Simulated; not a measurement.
# KAg4Sb3: what a guessed cell relaxes into

Aim: relax a trial structure of KAg4Sb3 and see where it ends.

Method: DFT PBE, scalar-relativistic, plane waves, PAW.

2 further runs of the same task are left out: 1 that didn't finish, 1 set aside as unsound or not needed. Runs told in other sessions of the task aren't counted.

## Step 1: The structure to begin with

Symmetry: P4/mmm, No. 123, tetragonal system. Conventional cell: a = 4.437 Å, b = 4.437 Å, c = 11.013 Å, α = 90.00°, β = 90.00°, γ = 90.00°. K (site symmetry 4/mmm) is surrounded by 8 Sb at 3.88 Å and 8 Ag at 4.36 Å and 4 K at 4.44 Å. Ag (site symmetry 2mm) has 4 Sb at 2.66 to 2.83 Å in its first shell of neighbours. Sb (site symmetry 4mm) has 4 Ag at 2.66 Å in its first shell of neighbours. Sb (site symmetry 4/mmm) is surrounded by 8 Ag at 2.83 Å.

As a file:

```cif
data_structure
_symmetry_space_group_name_H-M 'P 1'
_symmetry_Int_Tables_number 1
_cell_length_a 4.4366
_cell_length_b 4.4366
_cell_length_c 11.0133
_cell_angle_alpha 90.000
_cell_angle_beta 90.000
_cell_angle_gamma 90.000
_cell_volume 216.78
loop_
_atom_site_label
_atom_site_type_symbol
_atom_site_fract_x
_atom_site_fract_y
_atom_site_fract_z
_atom_site_occupancy
K1 K 0.00000 0.00000 0.50000 1
Ag1 Ag 0.00000 0.50000 0.15912 1
Ag2 Ag 0.50000 0.00000 0.15912 1
Ag3 Ag 0.00000 0.50000 0.84088 1
Ag4 Ag 0.50000 0.00000 0.84088 1
Sb1 Sb 0.50000 0.50000 0.29233 1
Sb2 Sb 0.50000 0.50000 0.70767 1
Sb3 Sb 0.00000 0.00000 0.00000 1
```

The cell is invented: species swapped into a database cell of RbZn4As3 (P4/mmm, No. 123), with K on the Rb sites, Ag on the Zn sites and Sb on the As sites. The dimensions are guesses.

## Step 2: A first look at the guess

input.yaml

```yaml
crystal:
  lattice:
    - [4.43660275, 0.0, 0.0]
    - [0.0, 4.43660275, 0.0]
    - [0.0, 0.0, 11.01333333]
  atoms:
    - { symbol: K, position: [0.0, 0.0, 0.5] }
    - { symbol: Ag, position: [0.0, 0.5, 0.15911999] }
    - { symbol: Ag, position: [0.5, 0.0, 0.15911999] }
    - { symbol: Ag, position: [0.0, 0.5, 0.84088001] }
    - { symbol: Ag, position: [0.5, 0.0, 0.84088001] }
    - { symbol: Sb, position: [0.5, 0.5, 0.29233] }
    - { symbol: Sb, position: [0.5, 0.5, 0.70767] }
    - { symbol: Sb, position: [0.0, 0.0, 0.0] }
basis:
  ecutwfc: 420
kpoints:
  mp_grid: { grid: [4, 4, 2] }
hamiltonian:
  xc: pbe
scf:
  occupations: { method: gaussian, width: 0.1 }
  lower_state_search: "off"
output:
  forces: true
  stress: true
  eigenvalues: true
```

Launch:

```console
$ dft run input.yaml --threads 1 --pin off --max-ram 2560MiB --backend cpu --events-out ev --progress --plain --runs-dir out
```

The log of the run, shortened:

```text
Warning: RAYON_NUM_THREADS=1 ignored (pool sized by the plan → 1); use --threads N
[...]
Pseudopotentials: kind: paw
Pseudopotential: K, paw, valence charge 9, recommended cutoff 420 eV (normal), K.paw
Pseudopotential: Ag, paw, valence charge 19, recommended cutoff 420 eV (normal), Ag.paw
Pseudopotential: Sb, paw, valence charge 15, recommended cutoff 420 eV (normal), Sb.paw
Functional definition: PBE
[...]
Crystal: 8 atoms, lattice volume = 216.780 Å³
Basis set: ecut = 420 eV, 4285 PW (Γ), exchange–correlation on 60×60×150 points (8 copies of the dense FFT grid, shifted against one another)
Bands: 78, of which v1, the nominal top of the filled ones, is band 65 counted from 1 (64 counted from 0)
Symmetry: 16 space group operations
[...]
Entropy (-TS):   -0.016431 eV (-2.054 meV/atom)
Fermi energy:    9.813955 eV
[...]
--- Forces (eV/Å), atoms counted from 1 ---
  atom   1  K     -0.00000000    -0.00000000     0.00000000
  atom   2  Ag     0.00000000     0.00000000    -0.43396391
  atom   3  Ag    -0.00000000     0.00000000    -0.43396391
  atom   4  Ag    -0.00000000     0.00000000     0.43396391
  atom   5  Ag     0.00000000     0.00000000     0.43396391
  atom   6  Sb    -0.00000000     0.00000000     1.60106964
  atom   7  Sb    -0.00000000     0.00000000    -1.60106964
  atom   8  Sb     0.00000000    -0.00000000     0.00000000
[...]
--- Stress (GPa, compression-positive) ---
        4.656493       0.000000       0.000000
        0.000000       4.656493      -0.000000
        0.000000      -0.000000       3.471492
  P = ⅓ Tr σ = 4.2615 GPa (42.615 kbar)
--- Band table (eV; the first three rows and the last of 12) ---
[...]
```

Wall time 7.2 s (1 thread of AMD EPYC 7B13 (Zen 3), shared host); peak memory 0.58 GiB.

From the probe: pressure 4.3 GPa, largest force 1.60 eV/Å, gap on this mesh none (metal). A guess like this is first relaxed loosely on the coarse mesh.

(Part 1 of 3 ends here.)
